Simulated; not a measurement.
# BiB: one cell under several functionals, part 2 of 2

How much do pressure and electronic structure of BiB hang on the functional? The cell is held and solved under LDA, PBEsol, r²SCAN. Some runs scale the volume too.

Several functionals; a cell built from a prototype (rocksalt type), not taken from measurement. The steps go on from the part before.

## (6) PBEsol, LAPW

Contents of input.yaml:

```yaml
crystal:
  lattice:
    - [0.0, 2.6380753196, 2.6380753196]
    - [2.6380753196, 0.0, 2.6380753196]
    - [2.6380753196, 2.6380753196, 0.0]
  atoms:
    - { symbol: B, position: [0.0, 0.0, 0.0] }
    - { symbol: Bi, position: [0.5, 0.5, 0.5] }
kpoints:
  mp_grid: { grid: [12, 12, 12] }
  band_path:
    path:
      - [0.0, 0.0, 0.0]
      - [0.5, 0.0, 0.5]
      - [0.625, 0.25, 0.625]
      - [0.375, 0.375, 0.75]
      - [0.0, 0.0, 0.0]
      - [0.5, 0.5, 0.5]
      - [0.5, 0.25, 0.75]
      - [0.5, 0.0, 0.5]
    npoints: 5
scf:
  occupations: { method: fermi_dirac, width: 0.05 }
hamiltonian:
  xc: pbesol
  pseudopotentials: { kind: all_electron, lapw: { basis_error: 0.001 } }
output:
  forces: true
  stress: true
  eigenvalues: true
```

Launch:

```
dft run input.yaml --threads 1 --pin off --max-ram 2048MiB --backend cpu --events-out ev --progress --plain --runs-dir out
```

The program printed, cut to the lines that bear on the results:

```text
LAPW: plane waves up to 7.306 Å⁻¹, error target 1.0e-3 eV per atom; small_component_spin mean_spin; B in spheres of 1.074 Å, 5 of its electrons in bands, Dirac shells []; Bi in spheres of 1.564 Å, 37 of its electrons in bands, Dirac shells []
[...]
Pseudopotentials: kind: all_electron
Pseudopotential: B, LAPW, valence charge 5, Koelling and Harmon's equation, gaussian nucleus
Pseudopotential: Bi, LAPW, valence charge 37, Koelling and Harmon's equation, gaussian nucleus
Functional definition: PBEsol
[...]
Crystal: 2 atoms, lattice volume = 36.719 Å³
Basis set: ecut = 203.3655496765504 eV, 259 PW (Γ), exchange–correlation at level 2
Bands: 26, of which v1, the nominal top of the filled ones, is band 21 counted from 1 (20 counted from 0)
Symmetry: 48 space group operations
Space group: Fm-3m (ITA 225), of the structure as read, at distance tolerance 3.3e-5 Å
k-points: 72 of 1728
[...]
SCF iter   1: F=—  HF=-586222.455461 eV  |F-HF|=—  |Δ(HF+E_count)|=         —  Δρ=3.73e-2  dr2=9.22e-1  ethr=2.20e-3  ⟨swp⟩=2.0  Hψ=11640  notcnv=0
[...]
SCF iter   9: F=-586222.101888 eV  HF=-586222.101888 eV  |F-HF|=8.50e-9  |Δ(HF+E_count)|=   7.80e-9  Δρ=8.20e-6  dr2=3.59e-8  ethr=5.08e-10  ⟨swp⟩=2.0  Hψ=5604  notcnv=0
[...]
NSCF: frozen V_eff on 36 k-points
SCF converged after 9 iterations
Free energy (F): -586222.101888 eV
[...]
E sigma→0 (E₀):  -586222.097713 eV
Entropy (-TS):   -0.008350 eV (-4.175 meV/atom)
Fermi energy:    15.390093 eV
[...]
--- Forces (eV/Å), atoms counted from 1 ---
  atom   1  B     -0.00000000     0.00000000    -0.00000000
  atom   2  Bi    -0.00000000     0.00000000    -0.00000000
[...]
--- Stress (GPa, compression-positive) ---
       -3.274660      -0.000000       0.000000
       -0.000000      -3.274660      -0.000000
        0.000000      -0.000000      -3.274660
  P = ⅓ Tr σ = -3.2747 GPa (-32.747 kbar)
--- Band table (eV; the first three rows and the last of 72) ---
[... band rows left out ...]
[...]
```

Wall time 16 s (1 thread of Arm Neoverse V1, shared host); peak memory 0.33 GiB.

Read from it: pressure -3.27 GPa; no gap.

## (7) PBEsol, PAW

Edit input.yaml of step 6 so:

```diff
@@ -25,3 +25,3 @@
   xc: pbesol
-  pseudopotentials: { kind: all_electron, lapw: { basis_error: 0.001 } }
+  pseudopotentials: { kind: paw }
 output:
@@ -30 +30,6 @@
   eigenvalues: true
+  efg: { contact_densities: true }
+  write_density: true
+  write_potential: true
+  elf: true
+  volumetric_format: npy
```

Launch:

```
dft run input.yaml --threads 1 --pin off --max-ram 2048MiB --backend cpu --events-out ev --progress --plain --runs-dir out
```

The program printed, cut to the lines that bear on the results:

```text
Bi: output.efg is read without spin–orbit coupling, which moves field gradients at and beside such atoms by some per cent and up to a factor of two; PAW files take it under magnetization.noncollinear and magnetization.spin_orbit
[...]
[... 4 set-up lines as earlier in the session ...]
[...]
Crystal: 2 atoms, lattice volume = 36.719 Å³
Basis set: ecut = 420 eV, 725 PW (Γ), exchange–correlation on 50×50×50 points (8 copies of the dense FFT grid, shifted against one another)
Bands: 13, of which v1, the nominal top of the filled ones, is band 9 counted from 1 (8 counted from 0)
[... 2 set-up lines as earlier in the session ...]
k-points: 72 of 1728
[...]
--- Forces (eV/Å), atoms counted from 1 ---
  atom   1  B     -0.00000000     0.00000000    -0.00000000
  atom   2  Bi     0.00000000    -0.00000000    -0.00000000
[...]
--- Stress (GPa, compression-positive) ---
       -3.309010      -0.000000      -0.000000
       -0.000000      -3.309010      -0.000000
        0.000000       0.000000      -3.309010
  P = ⅓ Tr σ = -3.3090 GPa (-33.090 kbar)
--- PAW observables at the nuclei: V_zz in 10²¹ V/m², potentials from the cell's mean, atoms counted from 1 ---
  atom   1  B  V_zz =    +0.000000   η = 0.0000   by run symmetry: forbidden
            electrostatic potential = -329.898493 V   contact ρ = 484.469155 e/Å³
  atom   2  Bi V_zz =    +0.000000   η = 0.0000   by run symmetry: forbidden
            electrostatic potential = -17832.840680 V   contact ρ = 17883811.727182 e/Å³
--- Band table (eV; the first three rows and the last of 72) ---
  k-point 0: bands = ["-10.9132", "-10.9132", "-10.9132", "-10.8853", "-10.8853", "-2.2750", "11.7817", "11.7817", "11.7817", "11.8990", "18.3544", "18.3544", "18.3544"]
[...]
```

Run time: 5.4 s. Hardware: 1 thread of Arm Neoverse V1, shared host; peak memory 0.38 GiB.

Result: pressure -3.31 GPa; no gap.

## (8) r²SCAN, LAPW

Edit input.yaml of step 7 so:

```diff
@@ -24,4 +24,4 @@
 hamiltonian:
-  xc: pbesol
-  pseudopotentials: { kind: paw }
+  xc: r2scan
+  pseudopotentials: { kind: all_electron, lapw: { basis_error: 0.001 } }
 output:
@@ -30,6 +30 @@
   eigenvalues: true
-  efg: { contact_densities: true }
-  write_density: true
-  write_potential: true
-  elf: true
-  volumetric_format: npy
```

Launch:

```
dft run input.yaml --threads 1 --pin off --max-ram 2048MiB --backend cpu --events-out ev --progress --plain --runs-dir out
```

The program printed, cut to the lines that bear on the results:

```text
LAPW: plane waves up to 7.306 Å⁻¹, error target 1.0e-3 eV per atom; small_component_spin mean_spin; B in spheres of 1.075 Å, 5 of its electrons in bands, Dirac shells []; Bi in spheres of 1.563 Å, 37 of its electrons in bands, Dirac shells []
[...]
[... 3 set-up lines as earlier in the session ...]
Functional definition: r2SCAN
[...]
Crystal: 2 atoms, lattice volume = 36.719 Å³
Basis set: ecut = 203.35972125461555 eV, 259 PW (Γ), exchange–correlation at level 3
Bands: 26, of which v1, the nominal top of the filled ones, is band 21 counted from 1 (20 counted from 0)
[... 2 set-up lines as earlier in the session ...]
k-points: 72 of 1728
[...]
the basis was enlarged: its passes take 301.5 KiB over the memory plan, 1 of 1 planned eigensolver slots
[...]
SCF iter   9: F=-586450.628675 eV  HF=-586450.628675 eV  |F-HF|=1.63e-9  |Δ(HF+E_count)|=   7.80e-8  Δρ=6.40e-6  dr2=2.41e-8  dr2_τ=2.17e-10  ethr=2.80e-10  ⟨swp⟩=3.0  Hψ=5804  notcnv=0
[...]
NSCF: frozen V_eff on 36 k-points
SCF converged after 9 iterations
Free energy (F): -586450.628675 eV
[...]
E sigma→0 (E₀):  -586450.624413 eV
Entropy (-TS):   -0.008524 eV (-4.262 meV/atom)
Fermi energy:    15.492607 eV
[...]
--- Forces (eV/Å), atoms counted from 1 ---
  atom   1  B     -0.00000000     0.00000000     0.00000000
  atom   2  Bi    -0.00000000     0.00000000     0.00000000
[...]
--- Stress (GPa, compression-positive) ---
       -0.915210       0.000000      -0.000000
        0.000000      -0.915210      -0.000000
       -0.000000      -0.000000      -0.915210
  P = ⅓ Tr σ = -0.9152 GPa (-9.152 kbar)
--- Band table (eV; the first three rows and the last of 72) ---
[... band rows left out ...]
[...]
```

Run time: 19 s. Hardware: 1 thread of Arm Neoverse V1, shared host; peak memory 0.4 GiB.

This run gives: pressure -0.92 GPa; no gap.

## (9) r²SCAN, PAW

Edit input.yaml of step 8 so:

```diff
@@ -25,3 +25,3 @@
   xc: r2scan
-  pseudopotentials: { kind: all_electron, lapw: { basis_error: 0.001 } }
+  pseudopotentials: { kind: paw }
 output:
@@ -30 +30,2 @@
   eigenvalues: true
+  efg: { contact_densities: true }
```

Launch:

```
dft run input.yaml --threads 1 --pin off --max-ram 2048MiB --backend cpu --events-out ev --progress --plain --runs-dir out
```

The program printed, cut to the lines that bear on the results:

```text
Bi: output.efg is read without spin–orbit coupling, which moves field gradients at and beside such atoms by some per cent and up to a factor of two; PAW files take it under magnetization.noncollinear and magnetization.spin_orbit
[...]
[... 1 set-up line as earlier in the session ...]
Pseudopotential: B, paw, valence charge 3, recommended cutoff 500 eV (meta_gga)
Pseudopotential: Bi, paw, valence charge 15, recommended cutoff 500 eV (meta_gga)
[... 1 set-up line as earlier in the session ...]
[...]
Crystal: 2 atoms, lattice volume = 36.719 Å³
Basis set: ecut = 500 eV, 941 PW (Γ), exchange–correlation on 120×120×120 points (64 copies of the dense FFT grid, shifted against one another)
Bands: 13, of which v1, the nominal top of the filled ones, is band 9 counted from 1 (8 counted from 0)
[... 2 set-up lines as earlier in the session ...]
k-points: 72 of 1728
[...]
--- Forces (eV/Å), atoms counted from 1 ---
  atom   1  B     -0.00000000     0.00000000     0.00000000
  atom   2  Bi     0.00000000    -0.00000000    -0.00000000
[...]
--- Stress (GPa, compression-positive) ---
       -0.955312      -0.000000      -0.000000
        0.000000      -0.955312       0.000000
       -0.000000      -0.000000      -0.955312
  P = ⅓ Tr σ = -0.9553 GPa (-9.553 kbar)
--- PAW observables at the nuclei: V_zz in 10²¹ V/m², potentials from the cell's mean, atoms counted from 1 ---
  atom   1  B  V_zz =    +0.000000   η = 0.0000   by run symmetry: forbidden
            electrostatic potential = -329.888062 V   contact ρ = 487.742653 e/Å³
  atom   2  Bi V_zz =    +0.000000   η = 0.0000   by run symmetry: forbidden
            electrostatic potential = -17833.031629 V   contact ρ = 17898674.212090 e/Å³
--- Band table (eV; the first three rows and the last of 72) ---
  k-point 0: bands = ["-11.7289", "-11.7289", "-11.7289", "-11.7009", "-11.7009", "-2.8163", "11.8201", "11.8201", "11.8201", "12.0218", "18.8524", "18.8524", "18.8524"]
[...]
```

Wall time 8.4 s (1 thread of Arm Neoverse V1, shared host); peak memory 0.48 GiB.

This run gives: pressure -0.96 GPa; no gap.

## (10) Comparison

| run | pressure (GPa) | SCF cycles, all passes |
| --- | --- | --- |
| LDA, LAPW | -5.17 | 9 |
| LDA, PAW | -5.20 | 6 |
| LDA, LAPW, volume × 0.96 | -1.87 | 9 |
| LDA, PAW, volume × 0.96 | -1.90 | 6 |
| PBEsol, LAPW | -3.27 | 9 |
| PBEsol, PAW | -3.31 | 6 |
| r²SCAN, LAPW | -0.92 | 9 |
| r²SCAN, PAW | -0.96 | 6 |

## (11) What came out

What follows sums up all 2 parts.

| quantity | value |
| --- | --- |
| pressure, LDA (LAPW) | -5.17 GPa |
| pressure, PBEsol (LAPW) | -3.27 GPa |
| pressure, r²SCAN (LAPW) | -0.92 GPa |
| pressure, LDA, LAPW, volume × 0.96 | -1.87 GPa |

What this shows: LAPW pressures run LDA (-5.2 GPa) < PBEsol (-3.3 GPa) < r²SCAN (-0.9 GPa); a lower pressure means a smaller equilibrium volume. A straight line through the two LDA volumes puts zero pressure near 17.21 Å³/atom. Over the pairs set side by side here (LDA, LDA, PBEsol, r²SCAN), PAW stays within 0.04 GPa of LAPW. Spin-orbit coupling is left out, though the cell holds Bi; in elements this heavy it can shift bands and gaps by tenths of an eV.
